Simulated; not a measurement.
I need energies of removing a hydrogen of CH6AlNOSi, SMILES N[Si]1([AlH2])CO1. Use the program through its Python package. Use (for the species named): CAM-B3LYP, cc-pVDZ basis, multiplicity 1.

```xyz
11

N    -1.0258    1.5394    0.2196
Si   -0.1476    0.0788   -0.0710
Al   -0.0541   -1.4814    1.6774
C     0.9597    0.0571   -1.6003
O     1.5159    0.5156   -0.4963
H    -1.9967    1.3123    0.6030
H    -1.2411    2.0013   -0.7270
H     0.8955   -2.7887    1.5151
H    -0.8100   -1.1983    3.0937
H     0.6991    0.8513   -2.3144
H     1.2705   -0.9444   -1.8792
```

`run_bde.py`:
```python
"""X-H bond energies of CH6AlNOSi without relaxation."""

import dft as az

BASIS_SET = "cc-pVDZ"
FUNCTIONAL = "cam_b3lyp"


def energy_of(molecule, charge=0, unpaired=0):
    calc = (
        molecule.calculation()
        .basis(gaussian=BASIS_SET)
        .functional(FUNCTIONAL)
    )
    if charge:
        calc = calc.charge(charge)
    if unpaired:
        calc = calc.spin("collinear", total=unpaired)
    report = calc.run(threads=1, pin="off").report
    if report["published_state_doubts"]:
        print("  doubts:", report["published_state_doubts"])
    return report["free_energy_ev"]

def without(molecule, index):
    rest = az.Crystal.molecule()
    for i, site in enumerate(molecule.cartesian_sites):
        if i != index:
            rest = rest.atom(site.symbol, site.position_ang)
    return rest

geometry_ang = [
    ("N", (-1.0258, 1.5394, 0.2196)),
    ("Si", (-0.1476, 0.0788, -0.071)),
    ("Al", (-0.0541, -1.4814, 1.6774)),
    ("C", (0.9597, 0.0571, -1.6003)),
    ("O", (1.5159, 0.5156, -0.4963)),
    ("H", (-1.9967, 1.3123, 0.603)),
    ("H", (-1.2411, 2.0013, -0.727)),
    ("H", (0.8955, -2.7887, 1.5151)),
    ("H", (-0.81, -1.1983, 3.0937)),
    ("H", (0.6991, 0.8513, -2.3144)),
    ("H", (1.2705, -0.9444, -1.8792)),
]
system = az.Crystal.molecule()
for symbol, xyz in geometry_ang:
    system = system.atom(symbol, xyz)

whole = energy_of(system, 0)
hydrogen = energy_of(az.Crystal.molecule().atom("H", (0, 0, 0)), 0, 1)
print(f"E(molecule) = {whole:.5f} eV, E(H) = {hydrogen:.5f} eV")
for index in [6, 8, 10]:
    radical = energy_of(without(system, index), 0, 1)
    print(f"H{index}: homolysis {(radical + hydrogen - whole):.3f} eV")
```

Running `python run_bde.py` prints:
```text
E(molecule) = -19143.15127 eV, E(H) = -13.54839 eV
H6: homolysis 4.444 eV
H8: homolysis 3.626 eV
H10: homolysis 4.279 eV
```

Caveats:
- Total energies depend on the basis set; only differences at equal settings carry meaning.
- The geometry is a force-field or estimated start, not a minimum of this method, and the basis set is short of its limit. All parts are taken at fixed geometry, without zero-point energy.
- Run time: 40 s on 1 thread of Arm Neoverse V1 (shared host), peak memory 0.41 GiB.
